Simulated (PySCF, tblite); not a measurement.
# C7H9ClGe: geometry, infrared bands and NMR shifts

Aim: predict the infrared bands and NMR shifts of C7H9ClGe (`C#C[C@@H]1CC[C](=C)[Ge@@H]1[Cl]`).

The runs use tblite 0.8.0 and PySCF 2.14.0, with density-fitted response routines of our own; the level of theory stands in each step. All values are computed, except where a source is named. Atoms count from 0, in the outputs and in this text.

## Step 1: The molecule as given

18 atoms, charge 0, multiplicity 1; geometry from: force field or distance geometry start.

Bonds of the start (Å): C0–C1 1.20, C1–C2 1.48, C2–C3 1.54, C3–C4 1.46, C4–C5 1.49, C5–C6 1.34, C5–Ge7 1.94, Ge7–Cl8 2.14, Ge7–C2 1.97, C0–H9 1.07, C2–H10 1.08, C3–H11 1.11, C3–H12 1.11, C4–H13 1.13, C4–H14 1.12, C6–H15 1.08, C6–H16 1.08, Ge7–H17 1.53.

## Step 2: Geometry optimisation with GFN2-xTB

Job settings and geometry (Å):

```
{"job": {"kind": "relax", "xc": "GFN2-xTB", "basis": "xTB"}, "charge": 0, "multiplicity": 1}
C     -2.380900    -1.586500    -0.720200
C     -1.726200    -1.049100     0.136000
C     -0.909300    -0.407400     1.190900
C     -0.693000     1.074500     0.837300
C     -0.075100     1.174800    -0.483600
C      1.135300     0.312000    -0.584900
C      2.119800     0.340700    -1.490900
Ge     0.983300    -0.877900     0.945800
Cl     1.278600    -2.932100     0.414500
H     -2.992400    -2.056900    -1.465800
H     -1.282500    -0.584800     2.186600
H     -0.091100     1.589100     1.622100
H     -1.700800     1.530900     0.887600
H      0.247200     2.249200    -0.620300
H     -0.760800     0.969500    -1.344900
H      2.098600     1.064800    -2.295900
H      2.920000    -0.378800    -1.370300
H      1.820300    -0.425700     2.144200
```

Run with:

```sh
> OMP_NUM_THREADS=1 python probes_run.py task.json out
```

One launch serves the whole session: the jobs run in the order shown.

Standard output:

```text
step      E/eV     max force
  0    -706.76780    3.375
  1    -706.98238    1.037
  2    -707.01644    2.062
  3    -707.06437    1.286
  4    -707.10397    0.553
  5    -707.12073    0.403
  6    -707.13783    0.255
  7    -707.14356    0.241
  8    -707.15512    0.240
  9    -707.16300    0.279
 10    -707.17048    0.227
 11    -707.17603    0.185
 12    -707.18039    0.150
 13    -707.18357    0.152
 14    -707.18597    0.098
 15    -707.18757    0.108
 16    -707.18882    0.074
 17    -707.18992    0.097
 18    -707.19093    0.080
 19    -707.19179    0.095
 20    -707.19250    0.076
 21    -707.19320    0.064
 22    -707.19405    0.071
 23    -707.19505    0.084
 24    -707.19599    0.081
 25    -707.19673    0.065
 26    -707.19739    0.068
 27    -707.19817    0.079
 28    -707.19911    0.097
 29    -707.20006    0.067
 30    -707.20091    0.063
 31    -707.20177    0.084
 32    -707.20283    0.135
 33    -707.20404    0.138
 34    -707.20513    0.080
 35    -707.20601    0.066
 36    -707.20685    0.079
 37    -707.20788    0.123
 38    -707.20918    0.121
 39    -707.21053    0.094
 40    -707.21179    0.087
 41    -707.21310    0.091
 42    -707.21462    0.124
 43    -707.21639    0.142
 44    -707.21831    0.140
 45    -707.22004    0.114
 46    -707.22155    0.102
 47    -707.22314    0.118
 48    -707.22503    0.137
 49    -707.22714    0.135
 50    -707.22911    0.104
 51    -707.23063    0.114
 52    -707.23157    0.163
 53    -707.23256    0.161
 54    -707.23376    0.133
 55    -707.23679    0.121
 56    -707.23801    0.122
 57    -707.23926    0.085
 58    -707.24005    0.067
 59    -707.24115    0.074
 60    -707.24205    0.101
 61    -707.24291    0.103
 62    -707.24363    0.071
 63    -707.24422    0.062
 64    -707.24469    0.061
 65    -707.24512    0.050
 66    -707.24553    0.040
 67    -707.24594    0.049
 68    -707.24642    0.062
 69    -707.24694    0.079
 70    -707.24746    0.062
 71    -707.24779    0.038
 72    -707.24803    0.034
 73    -707.24824    0.042
 74    -707.24856    0.053
 75    -707.24890    0.038
 76    -707.24916    0.036
 77    -707.24934    0.037
 78    -707.24955    0.042
 79    -707.24981    0.046
 80    -707.25008    0.031
 81    -707.25028    0.033
 82    -707.25046    0.033
 83    -707.25067    0.032
 84    -707.25090    0.030
 85    -707.25107    0.023
 86    -707.25116    0.020
 87    -707.25123    0.019
 88    -707.25134    0.019
 89    -707.25146    0.022
 90    -707.25156    0.022
 91    -707.25162    0.017
 92    -707.25168    0.017
 93    -707.25175    0.020
 94    -707.25185    0.022
 95    -707.25193    0.023
 96    -707.25198    0.020
 97    -707.25201    0.017
 98    -707.25204    0.015
 99    -707.25207    0.012
100    -707.25208    0.008
```

Along the way: (not every step is listed)

| step | energy from step 0 (eV) | largest force (eV/Å) |
| --- | --- | --- |
| 0 | 0.0000 | 3.3751 |
| 1 | -0.2146 | 1.0366 |
| 2 | -0.2486 | 2.0623 |
| 3 | -0.2966 | 1.2855 |
| 4 | -0.3362 | 0.5529 |
| 5 | -0.3529 | 0.4027 |
| 6 | -0.3700 | 0.2549 |
| 7 | -0.3758 | 0.2408 |
| 8 | -0.3873 | 0.2399 |
| 16 | -0.4210 | 0.0737 |
| 24 | -0.4282 | 0.0813 |
| 32 | -0.4350 | 0.1346 |
| 40 | -0.4440 | 0.0869 |
| 48 | -0.4572 | 0.1373 |
| 56 | -0.4702 | 0.1221 |
| 64 | -0.4769 | 0.0611 |
| 72 | -0.4802 | 0.0340 |
| 80 | -0.4823 | 0.0308 |
| 88 | -0.4835 | 0.0194 |
| 95 | -0.4841 | 0.0228 |
| 96 | -0.4842 | 0.0201 |
| 97 | -0.4842 | 0.0173 |
| 98 | -0.4842 | 0.0148 |
| 99 | -0.4843 | 0.0120 |
| 100 | -0.4843 | 0.0081 |

Close pairs (by a distance rule), those that changed most:

| bond | before (Å) | after (Å) | change (Å) |
| --- | --- | --- | --- |
| C3–C4 | 1.462 | 1.532 | +0.070 |
| C2–Ge7 | 1.966 | 2.032 | +0.067 |
| C1–C2 | 1.481 | 1.441 | -0.039 |
| C4–H13 | 1.130 | 1.091 | -0.039 |
| C5–Ge7 | 1.945 | 1.982 | +0.037 |
| Ge7–Cl8 | 2.142 | 2.112 | -0.031 |
| C4–H14 | 1.120 | 1.095 | -0.025 |
| C0–H9 | 1.073 | 1.049 | -0.024 |

The next job starts from the end point, and lists it.

## Step 3: Vibrational analysis with GFN2-xTB

Job settings and geometry (Å):

```
{"job": {"kind": "ir", "xc": "GFN2-xTB", "basis": "xTB"}, "charge": 0, "multiplicity": 1}
C     -2.714417    -1.678658    -0.245188
C     -1.896842    -1.086612     0.400134
C     -0.893867    -0.355784     1.133242
C     -0.773843     1.089975     0.628134
C     -0.021635     1.109274    -0.705908
C      1.285718     0.389095    -0.543858
C      2.410891     0.712066    -1.157102
Ge     0.966245    -1.078694     0.748439
Cl     0.982517    -2.995960    -0.136352
H     -3.446527    -2.197156    -0.788982
H     -1.149620    -0.374651     2.195490
H     -0.215101     1.678567     1.360782
H     -1.763594     1.536923     0.512841
H      0.125514     2.131375    -1.058184
H     -0.621779     0.573103    -1.448341
H      2.472946     1.545936    -1.842228
H      3.317528     0.148377    -1.006169
H      1.927105    -1.140861     1.941593
```

Standard output:

```text
mode    cm-1     km/mol
  1      39.3      0.14
  2      72.2      0.25
  3      88.3      1.31
  4     120.5      0.55
  5     156.3      2.45
  6     234.2      1.65
  7     267.5      2.64
  8     292.4      4.20
  9     342.0     12.19
 10     359.1     11.90
 11     373.9     57.28
 12     450.9     12.62
 13     490.6      6.67
 14     529.7     30.39
 15     543.6     59.04
 16     599.2    107.84
 17     624.5    159.74
 18     662.3     17.00
 19     680.6     30.88
 20     702.7     14.31
 21     829.9      7.05
 22     891.9      1.67
 23     903.6     25.50
 24     947.0      3.23
 25     978.9      7.69
 26    1047.8      3.70
 27    1063.7      2.58
 28    1087.8      4.57
 29    1138.9      2.14
 30    1156.7      5.03
 31    1213.2      4.91
 32    1248.3      4.28
 33    1302.1      0.09
 34    1321.7      1.69
 35    1410.7      0.61
 36    1456.8      5.58
 37    1482.1      1.04
 38    1693.8     13.11
 39    1755.0    444.19
 40    2275.5     22.36
 41    2928.4     24.44
 42    2936.2     14.65
 43    2957.0     61.52
 44    2973.9     30.83
 45    2983.4     67.44
 46    3054.3     47.38
 47    3094.1     29.22
 48    3393.9      5.11
```

Which atoms move in the most intense modes:

| cm⁻¹ | km/mol | atoms |
| --- | --- | --- |
| 374 | 57.3 | Cl8 46 %, Ge7 30 % |
| 544 | 59.0 | H17 42 %, C5 19 %, C3 10 % |
| 599 | 107.8 | H9 29 %, H17 21 %, C2 12 % |
| 624 | 159.7 | H17 67 %, H9 20 % |
| 1755 | 444.2 | H17 94 % |
| 2957 | 61.5 | H11 78 % |
| 2983 | 67.4 | H13 78 %, H12 11 % |
| 3054 | 47.4 | H15 86 % |

## Step 4: NMR shieldings: PBE0/pcSseg-1

The job, as its differences from that of step 3:

```diff
@@ -1,2 +1,2 @@
-{"job": {"kind": "ir", "xc": "GFN2-xTB", "basis": "xTB"}, "charge": 0, "multiplicity": 1}
+{"job": {"kind": "nmr", "xc": "PBE0", "basis": "pcSseg-1"}, "charge": 0, "multiplicity": 1}
 C     -2.714417    -1.678658    -0.245188
```

With the program's defaults for keys left out, this is: GIAO PBE0/pcSseg-1 NMR shielding, non-relativistic, gas phase.

Standard output:

```text
coarse grid: 72240 points
cycle   1  E = -2808.1822233365  dE =  5.466e-01  |g| = 1.003e+00  |ddm| = 4.260e+00
cycle   2  E = -2808.1263379174  dE =  5.589e-02  |g| = 1.115e+00  |ddm| = 1.555e+00
cycle   3  E = -2808.2956465794  dE = -1.693e-01  |g| = 1.253e-01  |ddm| = 9.718e-01
cycle   4  E = -2808.2968021933  dE = -1.156e-03  |g| = 9.741e-02  |ddm| = 1.936e-01
cycle   5  E = -2808.2991453933  dE = -2.343e-03  |g| = 1.811e-02  |ddm| = 8.277e-02
cycle   6  E = -2808.2992240652  dE = -7.867e-05  |g| = 3.282e-03  |ddm| = 2.033e-02
cycle   7  E = -2808.2992263852  dE = -2.320e-06  |g| = 1.519e-03  |ddm| = 4.861e-03
final grid: 151592 points
cycle   8  E = -2808.2992419986  dE =  1.031e-06  |g| = 2.571e-03  |ddm| = 5.206e-03
cycle   9  E = -2808.2992380943  dE =  3.904e-06  |g| = 4.689e-03  |ddm| = 6.248e-03
cycle  10  E = -2808.2992436679  dE = -5.574e-06  |g| = 2.895e-04  |ddm| = 3.940e-03
cycle  11  E = -2808.2992436879  dE = -1.997e-08  |g| = 7.896e-05  |ddm| = 3.273e-04
cycle  12  E = -2808.2992436894  dE = -1.553e-09  |g| = 1.279e-05  |ddm| = 7.069e-05
cycle  13  E = -2808.2992436895  dE = -3.320e-11  |g| = 2.669e-06  |ddm| = 1.153e-05
converged SCF energy = -2808.2992436895

GIAO shielding tensors (ppm)
atom      isotropic    diamagn.    paramagn.     s11        s22        s33       span
  0 C      108.048     258.606    -150.558     34.665     43.403    246.075    211.411
  1 C       99.013     260.584    -161.571     -7.414      9.846    294.607    302.021
  2 C      161.341     248.114     -86.772    148.645    164.442    170.936     22.291
  3 C      150.204     247.495     -97.291    131.445    156.842    162.325     30.879
  4 C      147.652     246.080     -98.427    127.668    147.210    168.079     40.412
  5 C       26.377     265.041    -238.664    -76.958      9.595    146.494    223.452
  6 C       55.495     250.290    -194.795    -58.845     69.057    156.274    215.119
  7 Ge    1310.472    2752.861   -1442.389   1189.502   1349.763   1392.150    202.647
  8 Cl     983.544    1148.053    -164.509    935.118    998.803   1016.711     81.593
  9 H       30.018      34.487      -4.469     24.369     24.883     40.803     16.434
 10 H       28.936      28.020       0.916     24.464     26.338     36.005     11.541
 11 H       30.302      30.862      -0.561     25.833     27.672     37.399     11.567
 12 H       29.472      29.478      -0.007     24.167     27.529     36.720     12.554
 13 H       29.429      31.026      -1.597     24.584     27.913     35.790     11.205
 14 H       28.742      30.018      -1.276     25.232     27.787     33.207      7.975
 15 H       25.297      29.801      -4.505     21.967     23.895     30.028      8.060
 16 H       25.818      29.483      -3.665     21.853     23.556     32.045     10.192
 17 H       25.562      27.333      -1.772     18.459     20.668     37.558     19.099
```

Wall time 54 s (1 thread of Arm Neoverse V1, shared host); peak memory 1.1 GiB.

The references, computed at this level on geometries of the same kind, shield at (ppm): ¹H TMS 31.72, ¹³C TMS 186.9, ⁷³Ge GeMe4 1331, ³⁵Cl HCl 950. Their shielding less the atom's gives the shift. The references are single molecules in the gas phase.

| atoms | environment | σ (ppm) | δ (ppm) |
| --- | --- | --- | --- |
| C5 | fully substituted alkene carbon | 26.4 | 160.5 |
| C6 | terminal =CH2 carbon | 55.5 | 131.4 |
| C1 | alkyne carbon | 99.0 | 87.9 |
| C0 | terminal alkyne carbon | 108.0 | 78.9 |
| C4 | allylic sp3 CH2 | 147.7 | 39.3 |
| C3 | sp3 CH2 in a ring | 150.2 | 36.7 |
| C2 | propargylic sp3 CH bonded to Ge | 161.3 | 25.6 |
| H15 | hydrogen on a terminal =CH2 carbon | 25.30 | 6.42 |
| H17 | hydrogen on a germanium bonded to 2 C, Cl, in a 5-membered ring | 25.56 | 6.16 |
| H16 | hydrogen on a terminal =CH2 carbon | 25.82 | 5.90 |
| H14 | hydrogen on an allylic sp3 CH2 | 28.74 | 2.98 |
| H10 | hydrogen on a propargylic sp3 CH bonded to Ge | 28.94 | 2.78 |
| H13 | hydrogen on an allylic sp3 CH2 | 29.43 | 2.29 |
| H12 | hydrogen on an sp3 CH2 in a ring | 29.47 | 2.25 |
| H9 | hydrogen on a terminal alkyne carbon | 30.02 | 1.70 |
| H11 | hydrogen on an sp3 CH2 in a ring | 30.30 | 1.42 |
| Ge7 | germanium bonded to 2 C, Cl, H, in a 5-membered ring | 1310 | 20 |
| Cl8 | chlorine bonded to Ge | 984 | -34 |

Charges from the same density, by scheme (e):

| atoms | Mulliken | IAO | Hirshfeld | ESP fit |
| --- | --- | --- | --- | --- |
| C0 | -0.41 | -0.26 | -0.12 | -0.41 |
| C1 | 0.36 | -0.03 | -0.05 | -0.07 |
| C2 | -0.54 | -0.35 | -0.09 | 0.09 |
| C3 | -0.15 | -0.25 | -0.07 | -0.23 |
| C4 | -0.11 | -0.26 | -0.08 | -0.08 |
| C5 | -0.63 | -0.22 | -0.08 | 0.12 |
| C6 | -0.07 | -0.30 | -0.10 | -0.58 |
| Ge7 | 0.87 | 0.78 | 0.38 | 0.18 |
| Cl8 | -0.32 | -0.29 | -0.15 | -0.17 |

Mayer bond orders: C0–C1 2.51, C1–C2 0.95, C2–C3 1.00, C3–C4 1.03, C4–C5 0.99, C5–C6 2.04, C5–Ge7 0.80, Ge7–Cl8 0.98, Ge7–C2 0.86.

Ring of atoms C2, C3, C4, C5, Ge7: NICS(0) -3.4, NICS(1) -3.5, NICS(1)zz -1.0 ppm (means of both faces).

## Step 5: Summary of results

```
                                 quantity                                                     value
strongest single infrared mode (GFN2-xTB)                                     1755 cm⁻¹, 444 km/mol
             zero-point energy (GFN2-xTB)                                             81.7 kcal/mol
   ¹³C shifts against TMS (PBE0/pcSseg-1)            160.5, 131.4, 87.9, 78.9, 39.3, 36.7, 25.6 ppm
    ¹H shifts against TMS (PBE0/pcSseg-1)  6.42, 6.16, 5.90, 2.98, 2.78, 2.29, 2.25, 1.70, 1.42 ppm
⁷³Ge shifts against GeMe4 (PBE0/pcSseg-1)                                                    20 ppm
  ³⁵Cl shifts against HCl (PBE0/pcSseg-1)                                                   -34 ppm
```

In words: Over 100 steps the energy fell by 0.484 eV; of the close pairs, C3–C4 changed most, 1.462 to 1.532 Å. All 48 modes are real, so the xTB geometry is a minimum. The strongest single mode, at 1755 cm⁻¹, moves mainly H17. GFN2-xTB is a fitted tight-binding method: band positions and strengths are rough. Its intensities can rank the bands wrongly. The most deshielded carbon is C5 (fully substituted alkene carbon), at 160.5 ppm: the olefinic region. At PBE0/pcSseg-1: Shielding is most anisotropic at C1 (span 302 ppm, paramagnetic term -162 ppm). Spin-orbit coupling is left out, which matters for shieldings and couplings at and beside the heavy atoms.
